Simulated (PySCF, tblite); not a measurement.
# C₃H₈ClGeSi radical: geometry, infrared bands and EPR parameters

Aim: predict the infrared bands and EPR parameters of C₃H₈ClGeSi radical (`ClC[SiH2]/C=[C]\[GeH3]`).

Computed with tblite 0.8.0 and PySCF 2.14.0, with density-fitted response routines of our own, on a single molecule in the gas phase. Atoms count from 0, in the outputs and in this text.

### 1 The starting structure

14 atoms, charge 0, multiplicity 2; geometry from: force field or distance geometry start.

Bonds of the start (Å): Cl0–C1 1.80, C1–Si2 1.86, Si2–C3 1.88, C3–C4 1.33, C4–Ge5 1.91, C1–H6 1.12, C1–H7 1.10, Si2–H8 1.49, Si2–H9 1.45, C3–H10 1.08, Ge5–H11 1.56, Ge5–H12 1.54, Ge5–H13 1.57.

### 2 Geometry optimisation with GFN2-xTB

The job: settings as JSON, then the geometry in Å.

```
{"job": {"kind": "relax", "xc": "GFN2-xTB", "basis": "xTB"}, "charge": 0, "multiplicity": 2}
Cl     2.469300    -1.274800     2.018500
C      2.417900    -0.107100     0.651000
Si     0.615800     0.255300     0.386700
C      0.152100     0.121900    -1.427900
C     -1.146300    -0.010900    -1.679100
Ge    -2.504800    -0.042300    -0.340600
H      2.878700    -0.596600    -0.242700
H      2.938100     0.832700     0.902800
H     -0.211600    -0.773700     1.068900
H      0.190900     1.559200     0.869600
H      0.910800     0.129500    -2.199500
H     -3.201400    -1.435500    -0.460800
H     -2.005000     0.223600     1.090200
H     -3.505400     1.118100    -0.659400
```

Started as:

```bash
$ OMP_NUM_THREADS=1 python probes_run.py task.json out
```

This one command runs all jobs of the session in turn.

The program printed:

```text
step      E/eV     max force
  0    -504.56754    1.987
  1    -504.68307    1.601
  2    -504.75633    0.696
  3    -504.81239    0.617
  4    -504.84969    0.560
  5    -504.87384    0.536
  6    -504.89877    0.488
  7    -504.92250    0.517
  8    -504.95952    0.749
  9    -504.99393    0.707
 10    -505.01911    0.444
 11    -505.03578    0.388
 12    -505.05122    0.442
 13    -505.07090    0.454
 14    -505.09340    0.434
 15    -505.11084    0.344
 16    -505.12080    0.229
 17    -505.12821    0.219
 18    -505.13606    0.288
 19    -505.14431    0.323
 20    -505.15091    0.220
 21    -505.15496    0.161
 22    -505.15791    0.141
 23    -505.16134    0.199
 24    -505.16563    0.229
 25    -505.17051    0.203
 26    -505.17567    0.199
 27    -505.18101    0.241
 28    -505.18628    0.228
 29    -505.19070    0.204
 30    -505.19394    0.165
 31    -505.19698    0.185
 32    -505.20115    0.177
 33    -505.20652    0.195
 34    -505.21178    0.212
 35    -505.21690    0.219
 36    -505.22284    0.229
 37    -505.22830    0.228
 38    -505.23316    0.203
 39    -505.23712    0.131
 40    -505.23971    0.117
 41    -505.24177    0.116
 42    -505.24371    0.121
 43    -505.24582    0.135
 44    -505.24790    0.140
 45    -505.25052    0.142
 46    -505.25170    0.101
 47    -505.25265    0.074
 48    -505.25316    0.066
 49    -505.25378    0.065
 50    -505.25455    0.083
 51    -505.25537    0.076
 52    -505.25596    0.065
 53    -505.25642    0.060
 54    -505.25697    0.065
 55    -505.25776    0.084
 56    -505.25858    0.074
 57    -505.25913    0.043
 58    -505.25943    0.046
 59    -505.25970    0.049
 60    -505.26014    0.062
 61    -505.26120    0.071
 62    -505.26211    0.067
 63    -505.26293    0.070
 64    -505.26359    0.061
 65    -505.26444    0.069
 66    -505.26579    0.108
 67    -505.26797    0.160
 68    -505.27066    0.173
 69    -505.27306    0.130
 70    -505.27447    0.062
 71    -505.27429    0.205
 72    -505.27600    0.073
 73    -505.27682    0.062
 74    -505.27952    0.061
 75    -505.28041    0.064
 76    -505.28122    0.060
 77    -505.28167    0.059
 78    -505.28217    0.050
 79    -505.28277    0.050
 80    -505.28330    0.056
 81    -505.28375    0.048
 82    -505.28401    0.036
 83    -505.28415    0.030
 84    -505.28427    0.024
 85    -505.28438    0.021
 86    -505.28450    0.024
 87    -505.28460    0.029
 88    -505.28468    0.021
 89    -505.28474    0.019
 90    -505.28479    0.021
 91    -505.28487    0.026
 92    -505.28494    0.025
 93    -505.28499    0.013
 94    -505.28501    0.010
```

Step by step: (not every step is listed)

```
step  energy from step 0 (eV)  largest force (eV/Å)
   0                   0.0000                1.9865
   1                  -0.1155                1.6007
   2                  -0.1888                0.6955
   3                  -0.2448                0.6173
   4                  -0.2822                0.5596
   5                  -0.3063                0.5357
   6                  -0.3312                0.4878
   7                  -0.3550                0.5167
   8                  -0.3920                0.7486
  16                  -0.5533                0.2291
  24                  -0.5981                0.2293
  32                  -0.6336                0.1765
  40                  -0.6722                0.1175
  48                  -0.6856                0.0659
  56                  -0.6910                0.0736
  64                  -0.6961                0.0609
  72                  -0.7085                0.0734
  80                  -0.7158                0.0562
  88                  -0.7171                0.0215
  89                  -0.7172                0.0186
  90                  -0.7172                0.0212
  91                  -0.7173                0.0256
  92                  -0.7174                0.0252
  93                  -0.7174                0.0131
  94                  -0.7175                0.0097
```

Distances of close pairs at the start and the end, largest changes first:

```
   bond  before (Å)  after (Å)  change (Å)
Ge5–H13       1.565      1.492      -0.073
Ge5–H11       1.562      1.492      -0.071
 C1–Si2       1.857      1.912      +0.055
 Si2–C3       1.878      1.920      +0.042
  C3–C4       1.329      1.292      -0.037
Ge5–H12       1.539      1.504      -0.035
  C1–H6       1.118      1.088      -0.030
 Si2–H8       1.486      1.463      -0.023
```

The next job starts from the end point, and lists it.

### 3 Infrared spectrum with GFN2-xTB

The job: settings as JSON, then the geometry in Å.

```
{"job": {"kind": "ir", "xc": "GFN2-xTB", "basis": "xTB"}, "charge": 0, "multiplicity": 2}
Cl     3.437307    -0.343248     2.087268
C      2.664000    -0.203559     0.483422
Si     0.785812     0.043516     0.740048
C      0.052353     0.183400    -1.028477
C     -1.209677     0.182323    -1.305143
Ge    -2.970547     0.070949    -0.621633
H      2.907287    -1.115675    -0.057290
H      3.144841     0.633776    -0.017823
H      0.235947    -1.123583     1.430172
H      0.564902     1.285609     1.482666
H      0.802837     0.270640    -1.809185
H     -3.544952    -1.244063    -1.028939
H     -3.090860     0.202734     0.871608
H     -3.779928     1.156709    -1.248859
```

The program printed:

```text
mode    cm-1     km/mol
  1      13.3      0.17
  2      42.2      1.03
  3      56.1      2.89
  4      74.9      0.65
  5     100.9      2.92
  6     181.4      1.76
  7     240.7      0.35
  8     329.3      3.05
  9     428.2     37.74
 10     503.2    179.84
 11     523.2     25.55
 12     534.0     53.39
 13     546.2     34.88
 14     663.0     18.02
 15     676.7    169.93
 16     677.7     78.42
 17     689.2    350.84
 18     737.5     91.05
 19     747.4     56.92
 20     762.4     71.73
 21     780.4    447.27
 22     840.3     92.50
 23     849.8    104.42
 24    1091.2      5.47
 25    1105.4     30.47
 26    1188.0      1.77
 27    1429.8      7.27
 28    1730.9      9.28
 29    1927.3    227.69
 30    2044.5    373.65
 31    2083.3    392.43
 32    2259.8    270.28
 33    2267.4    148.60
 34    2940.7     21.46
 35    2990.9      5.86
 36    2991.7      5.01
```

The strongest bands and the atoms that carry them (share of the mass-weighted mode):

```
cm⁻¹  km/mol                                  atoms
 503   179.8  H12 44 %, C4 17 %, H11 15 %, H13 10 %
 677   169.9             H10 42 %, H8 17 %, C3 13 %
 689   350.8             H9 36 %, H8 27 %, H10 18 %
 780   447.3           H11 34 %, H13 33 %, H12 22 %
1927   227.7                               H12 91 %
2044   373.6                     H13 53 %, H11 39 %
2083   392.4                     H11 56 %, H13 42 %
2260   270.3                                H9 91 %
```

### 4 EPR parameters: B3LYP/def2-TZVP-core+pcH-1

Same as in step 3 but for these lines:

```diff
@@ -1,2 +1,2 @@
-{"job": {"kind": "ir", "xc": "GFN2-xTB", "basis": "xTB"}, "charge": 0, "multiplicity": 2}
+{"job": {"kind": "epr", "basis": "pcH-1"}, "charge": 0, "multiplicity": 2}
 Cl     3.437307    -0.343248     2.087268
```

Level: UKS B3LYP, def2-TZVP-core on Ge, pcH-1 on C Cl H Si, non-relativistic, mean-field spin-orbit, GIAO.

The program printed:

```text
UKS, coarse grid
  cycle   1  E = -2945.72175711  |g| = 1.34e+00
  cycle   2  E = -2945.68470671  |g| = 8.86e-01
  cycle   3  E = -2945.78961078  |g| = 3.58e-01
  cycle   4  E = -2945.81576591  |g| = 3.50e-02
  cycle   5  E = -2945.81638883  |g| = 1.30e-02
  cycle   6  E = -2945.81648199  |g| = 3.40e-03
  cycle   7  E = -2945.81649625  |g| = 1.74e-03
  cycle   8  E = -2945.81650194  |g| = 1.13e-03
  cycle   9  E = -2945.81650124  |g| = 7.50e-04
UKS, final grid
  cycle   1  E = -2945.81650243  |g| = 9.95e-04
  cycle   2  E = -2945.81650101  |g| = 1.99e-03
  cycle   3  E = -2945.81650311  |g| = 1.57e-04
  cycle   4  E = -2945.81650315  |g| = 1.29e-04
  cycle   5  E = -2945.81650319  |g| = 3.81e-05
  cycle   6  E = -2945.81650319  |g| = 2.14e-05
E = -2945.81650319 Eh   <S^2> = 0.7581 (exact 0.7500)
g shifts (ppm)      1          2          3
  rmc          -159       -159       -159
  gc             19         15         11
  oz_so       -2065       -762        269
  total       -2205       -905        121
hyperfine (MHz)  atom isotope    a_iso     a_fc   dipolar eigenvalues
    0  35Cl       2.88       2.86     -1.96     -1.67      3.64
    1   13C      11.21      11.20     -1.31     -1.14      2.45
    2  29Si    -122.85    -123.03    -27.62     13.28     14.34
    3   13C     -42.60     -42.57    -16.41      1.86     14.54
    4   13C     194.01     194.23    -73.44    -57.43    130.86
    5  73Ge     -12.45     -12.42     -3.73      1.10      2.63
    6    1H      -0.85      -0.85     -1.25     -0.56      1.81
    7    1H      -0.71      -0.71     -1.27     -0.52      1.79
    8    1H      -3.70      -3.70     -2.38     -1.28      3.66
    9    1H      -1.42      -1.42     -2.14     -1.23      3.37
   10    1H     171.76     171.76     -5.92     -4.75     10.66
   11    1H      -0.71      -0.71     -3.43     -2.33      5.76
   12    1H     106.42     106.41     -2.46     -1.47      3.93
   13    1H       8.50       8.50     -3.58     -2.38      5.96
```

Run time: 94 s. Hardware: 1 thread of AMD EPYC 9B45, shared host; peak memory 1.4 GiB.

Principal g values 2.00011, 2.00141, 2.00244; g(iso) = 2.00132, against 2.00232 for a free electron.

Mean a(iso) over the nuclei that a row names, and the largest dipolar term of the row (other rows stand at the frozen geometry):

```
       nuclei  isotope  a(iso) (MHz)  a(iso) (G, at g = 2.0023)  largest dipolar term (MHz)
           C4      13C         194.0                       69.2                       130.9
          H10       1H         171.8                       61.3                        10.7
          Si2     29Si        -122.9                      -43.8                       -27.6
           C3      13C         -42.6                      -15.2                       -16.4
H11, H12, H13       1H          38.1                       13.6                         6.0
          Ge5     73Ge         -12.5                       -4.4                        -3.7
           C1      13C          11.2                        4.0                         2.5
          Cl0     35Cl           2.9                        1.0                         3.6
       H8, H9       1H          -2.6                       -0.9                         3.7
       H6, H7       1H          -0.8                       -0.3                         1.8
```

Mulliken spin populations:

Cl0 0.01; C1 0.01; Si2 0.10; C3 -0.15; C4 0.91; Ge5 -0.01; H6 0.00; H7 0.00; H8 0.00; H9 0.00; H10 0.07; H11 0.00; H12 0.06; H13 0.00

In first order the couplings over 0.8 MHz of 1H, 35Cl give 96 distinct lines over 106.9 G, if the averaged nuclei exchange fast; the same motion can average rows kept apart here too.

Orbitals, density, ELF and potential are computed afterwards from the orbital file.

ELF in a plane through or near 8 of the atoms.

Values, 10 rows by 14 columns:
```
0.00 0.00 0.00 0.00 0.00 0.00 0.00 0.00 0.00 0.00 0.00 0.00 0.00 0.00
0.00 0.00 0.00 0.00 0.00 0.00 0.04 0.02 0.00 0.00 0.00 0.00 0.00 0.00
0.00 0.00 0.00 0.00 0.00 0.02 0.98 0.72 0.13 0.55 0.04 0.00 0.00 0.00
0.00 0.00 0.00 0.13 0.20 0.01 0.89 0.77 0.74 0.89 0.11 0.08 0.02 0.00
0.00 0.00 0.02 0.37 0.57 0.38 0.65 0.19 0.27 0.86 0.16 0.46 0.11 0.00
0.00 0.32 0.78 0.72 0.40 0.58 0.66 0.49 0.24 0.18 0.68 0.31 0.06 0.00
0.00 0.40 0.89 0.77 0.38 0.19 0.22 0.35 0.02 0.91 0.84 0.18 0.01 0.00
0.00 0.05 0.41 0.86 0.59 0.05 0.43 0.17 0.01 1.00 1.00 0.33 0.00 0.00
0.00 0.00 0.03 0.21 0.10 0.00 0.02 0.01 0.00 0.40 0.55 0.01 0.00 0.00
0.00 0.00 0.00 0.00 0.00 0.00 0.00 0.00 0.00 0.00 0.00 0.00 0.00 0.00
```
The map spans 13.2 Å across and 9.1 Å up, centred on the molecule. Atoms in the plane (x, y in Å): Cl0 (-3.9, -1.2), C1 (-2.7, 0.2), Si2 (-0.9, -0.5), C3 (0.2, 1.0), C4 (1.5, 1.0), Ge5 (3.0, -0.1), H10 (-0.3, 2.0), H12 (2.8, -1.6).

On the surface of density 0.002 e/bohr³ the electrostatic potential runs from -0.64 V near Cl0 to 1.24 V near H7.

The spin density lies nearest to C4 67 %; C3 8 % (beta excess); H10, H12 about 6 % each.

### 5 Outcome

| quantity | value |
| --- | --- |
| strongest single infrared mode (GFN2-xTB) | 780 cm⁻¹, 447 km/mol |
| zero-point energy (GFN2-xTB) | 53.0 kcal/mol |
| g(iso) (B3LYP) | 2.00132 |
| ⟨S²⟩ | 0.758 (exact 0.75) |
| largest a(iso) (averaged by class) | 13C on C4, 194.0 MHz |
| potential on the surface of density 0.002 e/bohr³, 1st and 99th percentile | -0.64 V and 1.24 V |

The optimisation took 94 steps and gained 0.717 eV; among the close pairs (by a distance rule), Ge5–H13 changed most, from 1.565 to 1.492 Å. All 36 modes are real, so the xTB geometry is a minimum. The strongest single mode, at 780 cm⁻¹, is carried by H11, H13, H12. Unscaled tight-binding wavenumbers are off by several per cent, some by more. Its intensities can rank the bands wrongly. Most of the unpaired spin sits on C4 (0.91 e). The isotropic g lies 1.0 ppt below the free-electron value. The hyperfine terms hold no scalar relativity, which the heavier nuclei need. These values are for one conformer; the search (at its own cheap level) found 2 more, at 0.99, 1.22 kcal/mol, and measured spectra average over such forms.
